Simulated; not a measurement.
# H6N2O2Ti: molecular dynamics, part 2 of 2

The plan is to follow the molecule's vibrations and see whether its bonds hold. The start is relaxed first. Runs: 40 steps of 3 fs under a Langevin thermostat at 1000 K; 32 steps of 1 fs under a Nosé-Hoover thermostat at 2000 K.

RKS PBE/def2-SVP.

## (5) Run 2

32 steps of 1 fs under a Nosé-Hoover thermostat at 2000 K, from the relaxed start. H is given a mass of 3.016 u.

Contents of input.yaml:

```yaml
crystal:
  periodic: [false, false, false]
  atoms:
    - { symbol: Ti, position_ang: [-0.03572, -0.01757, 0.067782] }
    - { symbol: "N", position_ang: [0.01631, -0.037807, 1.961919] }
    - { symbol: H, position_ang: [-0.721579, 0.374977, 2.543737] }
    - { symbol: H, position_ang: [0.84833, -0.208627, 2.534787] }
    - { symbol: "N", position_ang: [1.751452, 0.025876, -0.552178] }
    - { symbol: H, position_ang: [2.252384, -0.789478, -0.921515] }
    - { symbol: H, position_ang: [2.282509, 0.878655, -0.760606] }
    - { symbol: O, position_ang: [-0.980998, 1.444164, -0.449033] }
    - { symbol: H, position_ang: [-1.70068, 1.451032, -1.103488] }
    - { symbol: O, position_ang: [-0.789392, -1.554382, -0.537336] }
    - { symbol: H, position_ang: [-1.125117, -2.26324, 0.037531] }
basis:
  gaussian: { orbitals: def2-SVP }
hamiltonian:
  xc: pbe
md:
  timestep: 1.0
  n_steps: 32
  ensemble: nvt_nose_hoover
  temperature: 2000.0
  initial_velocities: maxwell_boltzmann
  seed: 557116
  masses: [{ species: H, mass: 3.016 }]
```

Launch:

```bash
> dft run input.yaml --threads 2 --pin off --max-ram 3072MiB --backend cpu --events-out ev --progress --plain --runs-dir out
```

What it wrote:

```text
Warning: RAYON_NUM_THREADS=2 ignored (pool sized by the plan → 2); use --threads N
Engine: dft, x86_64-unknown-linux-gnu
Functional definition: PBE
  parameter kappa = 0.804
  parameter beta = 0.06672455060314922
  exchange = pbe_x(kappa = kappa, mu = beta*pi^2/3)
  correlation = pbe_c(beta = beta)
1358 factors; their error is unknown
mean field evaluation 1: about -30242.2301 eV, gradient 1.2e2 eV
mean field evaluation 2: about -29788.6773 eV, gradient 4.5e2 eV
mean field evaluation 4: about -30247.8054 eV, gradient 1.1e2 eV
mean field evaluation 8: about -30269.7470 eV, gradient 2.0e0 eV
mean field evaluation 16: about -30269.7092 eV, gradient 1.3e-2 eV
mean field -30269.70923963 eV, -1112.3912970105 hartree, gradient 5.0e-5 eV, S^2 0.000000; 0 other end points of the search recorded, 0 dependent functions left out
the calculation of the forces begins
reference -30269.70933978 eV, -1112.3913006909 hartree; 29, 29 occupied and 88, 88 virtual orbitals, 1358 factors
md step     0: t =     0.00 fs  T =  2000.0 K  F+E_penalty+E_count = -30269.70923963 eV  E_kin = 2.326680 eV  conserved = -30267.38255965 eV  (30 SCF iters)
these checks for a lower state are left out or cut short: starts, cluster_reference, orbital_swaps, neighbouring_geometries, increment
1358 factors; their error is unknown
mean field -30269.64891189 eV, -1112.3890800072 hartree, gradient 1.9e-5 eV, S^2 0.000000; 0 other end points of the search recorded, 0 dependent functions left out
the calculation of the forces begins
reference -30269.64901147 eV, -1112.3890836666 hartree; 29, 29 occupied and 88, 88 virtual orbitals, 1358 factors
md step     1: t =     1.00 fs  T =  1950.2 K  F+E_penalty+E_count = -30269.64891189 eV  E_kin = 2.268798 eV  conserved = -30267.38011536 eV  (31 SCF iters)
these checks for a lower state are left out or cut short: starts, cluster_reference, orbital_swaps, neighbouring_geometries, increment
1358 factors; their error is unknown
mean field evaluation 32: about -30269.5043 eV, gradient 1.5e-4 eV
mean field -30269.50428712 eV, -1112.3837651448 hartree, gradient 1.8e-5 eV, S^2 0.000000; 0 other end points of the search recorded, 0 dependent functions left out
the calculation of the forces begins
reference -30269.50438601 eV, -1112.3837687789 hartree; 29, 29 occupied and 88, 88 virtual orbitals, 1358 factors
md step     2: t =     2.00 fs  T =  1830.9 K  F+E_penalty+E_count = -30269.50428712 eV  E_kin = 2.129988 eV  conserved = -30267.37431426 eV  (31 SCF iters)
[... from here on, the SCF cycles and remarks between the steps are left out ...]
md step     3: t =     3.00 fs  T =  1713.6 K  F+E_penalty+E_count = -30269.36268081 eV  E_kin = 1.993490 eV  conserved = -30267.36925431 eV  (31 SCF iters)
md step     4: t =     4.00 fs  T =  1659.5 K  F+E_penalty+E_count = -30269.29950051 eV  E_kin = 1.930509 eV  conserved = -30267.36915474 eV  (32 SCF iters)
md step     5: t =     5.00 fs  T =  1672.3 K  F+E_penalty+E_count = -30269.31845646 eV  E_kin = 1.945502 eV  conserved = -30267.37328143 eV  (31 SCF iters)
md step     6: t =     6.00 fs  T =  1705.7 K  F+E_penalty+E_count = -30269.36090458 eV  E_kin = 1.984291 eV  conserved = -30267.37717057 eV  (32 SCF iters)
md step     7: t =     7.00 fs  T =  1710.9 K  F+E_penalty+E_count = -30269.36788923 eV  E_kin = 1.990335 eV  conserved = -30267.37840358 eV  (33 SCF iters)
md step     8: t =     8.00 fs  T =  1668.8 K  F+E_penalty+E_count = -30269.31785021 eV  E_kin = 1.941338 eV  conserved = -30267.37770808 eV  (32 SCF iters)
md step     9: t =     9.00 fs  T =  1586.1 K  F+E_penalty+E_count = -30269.21991742 eV  E_kin = 1.845192 eV  conserved = -30267.37631924 eV  (32 SCF iters)
md step    10: t =    10.00 fs  T =  1482.4 K  F+E_penalty+E_count = -30269.09681594 eV  E_kin = 1.724491 eV  conserved = -30267.37436761 eV  (32 SCF iters)
md step    11: t =    11.00 fs  T =  1385.5 K  F+E_penalty+E_count = -30268.98096679 eV  E_kin = 1.611825 eV  conserved = -30267.37169091 eV  (33 SCF iters)
md step    12: t =    12.00 fs  T =  1329.3 K  F+E_penalty+E_count = -30268.91309591 eV  E_kin = 1.546424 eV  conserved = -30267.36979775 eV  (33 SCF iters)
md step    13: t =    13.00 fs  T =  1333.5 K  F+E_penalty+E_count = -30268.91864064 eV  E_kin = 1.551261 eV  conserved = -30267.37117531 eV  (32 SCF iters)
md step    14: t =    14.00 fs  T =  1378.5 K  F+E_penalty+E_count = -30268.97452855 eV  E_kin = 1.603716 eV  conserved = -30267.37539520 eV  (33 SCF iters)
md step    15: t =    15.00 fs  T =  1412.4 K  F+E_penalty+E_count = -30269.01667808 eV  E_kin = 1.643137 eV  conserved = -30267.37903653 eV  (33 SCF iters)
md step    16: t =    16.00 fs  T =  1388.8 K  F+E_penalty+E_count = -30268.98883782 eV  E_kin = 1.615628 eV  conserved = -30267.37971935 eV  (34 SCF iters)
md step    17: t =    17.00 fs  T =  1298.0 K  F+E_penalty+E_count = -30268.87975704 eV  E_kin = 1.510004 eV  conserved = -30267.37733289 eV  (33 SCF iters)
md step    18: t =    18.00 fs  T =  1170.9 K  F+E_penalty+E_count = -30268.72678519 eV  E_kin = 1.362208 eV  conserved = -30267.37324268 eV  (27 SCF iters)
md step    19: t =    19.00 fs  T =  1059.8 K  F+E_penalty+E_count = -30268.59338685 eV  E_kin = 1.232896 eV  conserved = -30267.37024717 eV  (34 SCF iters)
md step    20: t =    20.00 fs  T =  1002.7 K  F+E_penalty+E_count = -30268.52622425 eV  E_kin = 1.166509 eV  conserved = -30267.37059379 eV  (33 SCF iters)
md step    21: t =    21.00 fs  T =   998.7 K  F+E_penalty+E_count = -30268.52290151 eV  E_kin = 1.161857 eV  conserved = -30267.37313089 eV  (34 SCF iters)
md step    22: t =    22.00 fs  T =  1018.7 K  F+E_penalty+E_count = -30268.54688053 eV  E_kin = 1.185082 eV  conserved = -30267.37522247 eV  (35 SCF iters)
md step    23: t =    23.00 fs  T =  1034.7 K  F+E_penalty+E_count = -30268.56483851 eV  E_kin = 1.203761 eV  conserved = -30267.37598355 eV  (34 SCF iters)
md step    24: t =    24.00 fs  T =  1033.8 K  F+E_penalty+E_count = -30268.56216758 eV  E_kin = 1.202651 eV  conserved = -30267.37603419 eV  (34 SCF iters)
md step    25: t =    25.00 fs  T =  1013.2 K  F+E_penalty+E_count = -30268.53637602 eV  E_kin = 1.178726 eV  conserved = -30267.37588266 eV  (34 SCF iters)
md step    26: t =    26.00 fs  T =   975.9 K  F+E_penalty+E_count = -30268.49046438 eV  E_kin = 1.135304 eV  conserved = -30267.37517761 eV  (35 SCF iters)
md step    27: t =    27.00 fs  T =   933.4 K  F+E_penalty+E_count = -30268.43738060 eV  E_kin = 1.085905 eV  conserved = -30267.37332387 eV  (35 SCF iters)
md step    28: t =    28.00 fs  T =   910.2 K  F+E_penalty+E_count = -30268.40628464 eV  E_kin = 1.058926 eV  conserved = -30267.37109460 eV  (34 SCF iters)
md step    29: t =    29.00 fs  T =   931.9 K  F+E_penalty+E_count = -30268.42909948 eV  E_kin = 1.084096 eV  conserved = -30267.37074682 eV  (32 SCF iters)
md step    30: t =    30.00 fs  T =  1000.3 K  F+E_penalty+E_count = -30268.50879896 eV  E_kin = 1.163681 eV  conserved = -30267.37309402 eV  (35 SCF iters)
md step    31: t =    31.00 fs  T =  1085.7 K  F+E_penalty+E_count = -30268.60876174 eV  E_kin = 1.262983 eV  conserved = -30267.37629255 eV  (34 SCF iters)
these checks for a lower state are left out or cut short: starts, cluster_reference, orbital_swaps, neighbouring_geometries, increment
1358 factors; their error is unknown
mean field evaluation 256: about -30268.6791 eV, gradient 1.1e-5 eV
mean field -30268.67909667 eV, -1112.3534399550 hartree, gradient 1.1e-5 eV, S^2 0.000000; 0 other end points of the search recorded, 0 dependent functions left out
the calculation of the forces begins
reference -30268.67919716 eV, -1112.3534436480 hartree; 29, 29 occupied and 88, 88 virtual orbitals, 1358 factors
1358 factors; their error is unknown
mean field -30268.67909667 eV, -1112.3534399550 hartree, gradient 1.3e-5 eV, S^2 0.000000; 1 other end points of the search recorded, 0 dependent functions left out
the calculation of the forces begins
reference -30268.67919716 eV, -1112.3534436480 hartree; 29, 29 occupied and 88, 88 virtual orbitals, 1358 factors
md step    32: t =    32.00 fs  T =  1146.8 K  F+E_penalty+E_count = -30268.67909667 eV  E_kin = 1.334104 eV  conserved = -30267.37835034 eV  (26 SCF iters)
Total energy: -30268.67919716 eV, -1112.3534436480 hartree
Atom 0 at    -0.032290    -0.082371    -0.090378 Å, force     1.074584    -0.591177     1.002472 eV/Å
Atom 1 at     0.130993     0.454226     1.781380 Å, force     0.582158    -0.682104    -1.011416 eV/Å
Atom 2 at    -0.842342     0.379261     2.020700 Å, force    -1.240768     0.138179     0.868625 eV/Å
Atom 3 at     0.591436    -0.363911     2.191502 Å, force     0.359067    -0.165407     0.485608 eV/Å
Atom 4 at     1.955375    -0.077980    -0.270365 Å, force    -1.484344     1.689007    -0.801742 eV/Å
Atom 5 at     2.565513    -0.512498    -0.971222 Å, force     0.024297    -0.218026    -0.048215 eV/Å
Atom 6 at     2.099352     0.976307    -0.377430 Å, force     0.281614    -1.172216     0.363824 eV/Å
Atom 7 at    -1.149166     1.294968    -0.276566 Å, force    -0.195446    -0.127716    -1.050022 eV/Å
Atom 8 at    -1.529098     2.083044     0.134984 Å, force     0.112532     0.153888     0.085751 eV/Å
Atom 9 at    -0.798123    -1.754711    -0.328129 Å, force     1.538881     1.270244     0.445172 eV/Å
Atom 10 at    -1.644730    -2.039084    -0.652937 Å, force    -1.052573    -0.294673    -0.340056 eV/Å
Dipole moment:    -0.369665     0.109705    -0.285563 e Å
```

Wall time 30 s (2 threads of AMD EPYC 9R45 (Zen 5), shared host); peak memory 0.19 GiB.

## (6) What the atoms did

One step in 2; energies are changes from step 0:

| time (fs) | T (K) | potential energy change (meV/atom) | conserved energy change (meV/atom) |
| --- | --- | --- | --- |
| 0.0 | 2000 | 0.0 | 0.00 |
| 2.0 | 1831 | 18.6 | 0.75 |
| 4.0 | 1659 | 37.2 | 1.22 |
| 6.0 | 1706 | 31.7 | 0.49 |
| 8.0 | 1669 | 35.6 | 0.44 |
| 10.0 | 1482 | 55.7 | 0.74 |
| 12.0 | 1329 | 72.4 | 1.16 |
| 14.0 | 1379 | 66.8 | 0.65 |
| 16.0 | 1389 | 65.5 | 0.26 |
| 18.0 | 1171 | 89.3 | 0.85 |
| 20.0 | 1003 | 107.5 | 1.09 |
| 22.0 | 1019 | 105.7 | 0.67 |
| 24.0 | 1034 | 104.3 | 0.59 |
| 26.0 | 976 | 110.8 | 0.67 |
| 28.0 | 910 | 118.5 | 1.04 |
| 30.0 | 1000 | 109.1 | 0.86 |
| 32.0 | 1147 | 93.6 | 0.38 |

time (fs), T (K) and a bar:
```
      0.0       2000 ##############################
      1.0       1950 #############################
      3.0       1714 ######################
      4.0       1659 #####################
      6.0       1706 ######################
      7.0       1711 ######################
      8.0       1669 #####################
     10.0       1482 ################
     11.0       1386 #############
     13.0       1333 ############
     14.0       1379 #############
     15.0       1412 ##############
     17.0       1298 ###########
     18.0       1171 #######
     19.0       1060 ####
     21.0        999 ##
     22.0       1019 ###
     24.0       1034 ###
     25.0       1013 ###
     26.0        976 ##
     28.0        910 
     29.0        932 #
     31.0       1086 #####
     32.0       1147 #######
```

## (7) Snapshots as a file

Positions (Å) and forces (eV/Å):

```xyz
11
time_fs=4.0 T=1659 dE=0.4097
Ti   -0.019   -0.038    0.040   -0.873    0.630    0.258
N     0.029    0.053    1.920    1.784   -0.913    1.786
H    -0.793    0.356    2.484    0.665   -0.201   -0.116
H     0.892   -0.283    2.544   -2.449    0.999   -1.495
N     1.779    0.000   -0.493   -2.293    1.027    1.649
H     2.263   -0.706   -0.919    1.841   -2.805   -1.578
H     2.179    0.868   -0.730    0.918    1.842   -0.390
O    -1.010    1.440   -0.413    0.482   -0.307    0.087
H    -1.778    1.613   -0.978   -0.068   -0.108   -0.093
O    -0.787   -1.571   -0.508    0.439    0.572   -0.626
H    -1.236   -2.277   -0.054   -0.448   -0.735    0.518
11
time_fs=8.0 T=1669 dE=0.3914
Ti   -0.005   -0.056    0.013   -1.944    1.232    0.812
N     0.058    0.136    1.895    0.308   -0.778    0.972
H    -0.831    0.328    2.418    0.953   -0.206   -0.211
H     0.823   -0.311    2.486   -1.260    0.741   -0.633
N     1.788   -0.017   -0.422    1.803   -0.221   -1.607
H     2.342   -0.730   -0.976   -0.636    0.800    0.703
H     2.115    0.930   -0.713    0.079   -0.451    0.255
O    -1.036    1.433   -0.377   -0.477   -0.042   -0.731
H    -1.852    1.767   -0.854    1.215   -0.695    0.641
O    -0.782   -1.585   -0.484   -0.854   -1.388    0.216
H    -1.361   -2.316   -0.126    0.812    1.009   -0.416
11
time_fs=12.0 T=1329 dE=0.7961
Ti    0.003   -0.070   -0.011   -2.390    1.602    1.075
N     0.089    0.211    1.879   -2.279    1.141   -1.983
H    -0.825    0.290    2.344    0.135    0.095    0.091
H     0.703   -0.313    2.405    2.103   -1.650    1.898
N     1.814   -0.035   -0.366    2.708    0.193   -2.938
H     2.400   -0.728   -1.005   -1.353    1.678    1.551
H     2.058    0.975   -0.685   -0.048   -1.714    0.638
O    -1.066    1.426   -0.347    0.072   -0.362   -0.555
H    -1.870    1.887   -0.702    0.961   -0.745    0.350
O    -0.784   -1.610   -0.458   -0.819   -1.210    0.135
H    -1.450   -2.312   -0.215    0.911    0.972   -0.262
11
time_fs=16.0 T=1389 dE=0.7204
Ti    0.004   -0.080   -0.032   -1.898    1.477    0.834
N     0.102    0.294    1.846    0.492   -0.986   -0.115
H    -0.815    0.258    2.274   -0.878    0.330    0.360
H     0.660   -0.376    2.396    0.302    0.134   -0.062
N     1.866   -0.050   -0.339   -0.388    0.832   -0.656
H     2.397   -0.650   -0.964    0.332   -0.251   -0.248
H     2.001    0.944   -0.628    0.494   -0.355    0.224
O    -1.093    1.414   -0.322    1.471   -1.473   -0.259
H    -1.845    1.974   -0.533   -0.263    0.078   -0.116
O    -0.792   -1.646   -0.432    1.119    0.857   -0.142
H    -1.502   -2.266   -0.315   -0.783   -0.643    0.180
11
time_fs=20.0 T=1003 dE=1.1830
Ti   -0.002   -0.084   -0.050   -1.120    1.083    0.680
N     0.116    0.368    1.811    0.503   -3.045    2.037
H    -0.839    0.241    2.218    0.122    0.554   -0.155
H     0.641   -0.436    2.390   -0.751    1.936   -1.438
N     1.913   -0.058   -0.318   -3.065    0.177    1.926
H     2.415   -0.588   -0.942    1.905   -1.918   -2.195
H     1.968    0.900   -0.560    0.861    2.078   -0.370
O    -1.109    1.389   -0.300    0.579   -0.855   -0.679
H    -1.823    2.058   -0.365    0.525   -0.487    0.072
O    -0.792   -1.675   -0.406    0.413    0.377    0.084
H    -1.580   -2.241   -0.410    0.029    0.101    0.037
11
time_fs=24.0 T=1034 dE=1.1471
Ti   -0.011   -0.085   -0.066   -0.481    0.695    0.808
N     0.135    0.410    1.797   -1.021   -2.418    1.413
H    -0.859    0.254    2.156    0.770    0.744   -0.301
H     0.591   -0.407    2.318    0.071    1.033   -0.622
N     1.933   -0.063   -0.283   -0.593   -0.710   -1.606
H     2.507   -0.601   -1.004   -0.750    0.779    0.966
H     1.978    0.941   -0.507    0.765    0.292    0.027
O    -1.119    1.357   -0.285   -0.506    0.333   -0.755
H    -1.774    2.117   -0.196    1.283   -1.344   -0.070
O    -0.789   -1.701   -0.380   -1.129   -0.455   -0.116
H    -1.655   -2.211   -0.500    1.591    1.050    0.255
11
time_fs=28.0 T=910 dE=1.3030
Ti   -0.022   -0.084   -0.080    0.213    0.161    0.971
N     0.142    0.429    1.796   -2.104    1.134   -1.525
H    -0.846    0.302    2.082   -0.139    0.570    0.254
H     0.549   -0.339    2.223    1.986   -2.443    1.627
N     1.944   -0.075   -0.263    0.202    0.838   -2.782
H     2.571   -0.585   -1.029   -1.534    1.259    1.820
H     2.026    0.999   -0.452    0.472   -1.774    0.414
O    -1.133    1.326   -0.276   -0.166   -0.043   -0.849
H    -1.667    2.114   -0.030    0.557   -0.538   -0.081
O    -0.794   -1.730   -0.354    0.025    0.500   -0.018
H    -1.661   -2.134   -0.579    0.487    0.337    0.170
11
time_fs=32.0 T=1147 dE=1.0301
Ti   -0.032   -0.082   -0.090    1.075   -0.591    1.002
N     0.131    0.454    1.781    0.582   -0.682   -1.011
H    -0.842    0.379    2.021   -1.241    0.138    0.869
H     0.591   -0.364    2.192    0.359   -0.165    0.486
N     1.955   -0.078   -0.270   -1.484    1.689   -0.802
H     2.566   -0.512   -0.971    0.024   -0.218   -0.048
H     2.099    0.976   -0.377    0.282   -1.172    0.364
O    -1.149    1.295   -0.277   -0.195   -0.128   -1.050
H    -1.529    2.083    0.135    0.113    0.154    0.086
O    -0.798   -1.755   -0.328    1.539    1.270    0.445
H    -1.645   -2.039   -0.653   -1.053   -0.295   -0.340
```

On run 2: Against a set 2000 K the second half averages 1059 K with a spread of 124 K; 102 meV/atom has gone into potential energy, and a thermostat that acts over some 100 fs has not made it up in 32 fs. The conserved energy strays from its start by at most 1.22 meV/atom, 0.9 % of the mean kinetic energy, which is good for a step of 1 fs. The bonds all hold.

## (8) Results

The summary covers parts 1 to 2.

| quantity | value |
| --- | --- |
| relaxation of the start | 7 moves, 1.169 eV lower |
| run 1: length | 19 steps of 3 fs, cut short |
| run 1: temperature, first and last step | 909 and 3458768 K |
| run 1: temperature, second half | mean 6216320 K, from 3458768 to 9283091 K |
| run 1: potential energy, second half | +4224 meV/atom from this run's first step |
| run 1: bonds formed or broken | 7 |
| run 2: length | 32 steps of 1 fs |
| run 2: temperature, first and last step | 2000 and 1147 K |
| run 2: temperature, second half | mean 1059 K, from 910 to 1389 K |
| run 2: potential energy, second half | +102 meV/atom from this run's first step |
| run 2: largest change of the conserved energy | 1.22 meV/atom |
| run 2: bonds formed or broken | 0 |

In words: Mean temperatures of the second halves: none that means anything (unstable run), 1059 K. Bonds changed in run 1 (an artefact of the unstable or too long step). A run of 32 fs with 11 atoms shows the motion but fixes no equilibrium value.
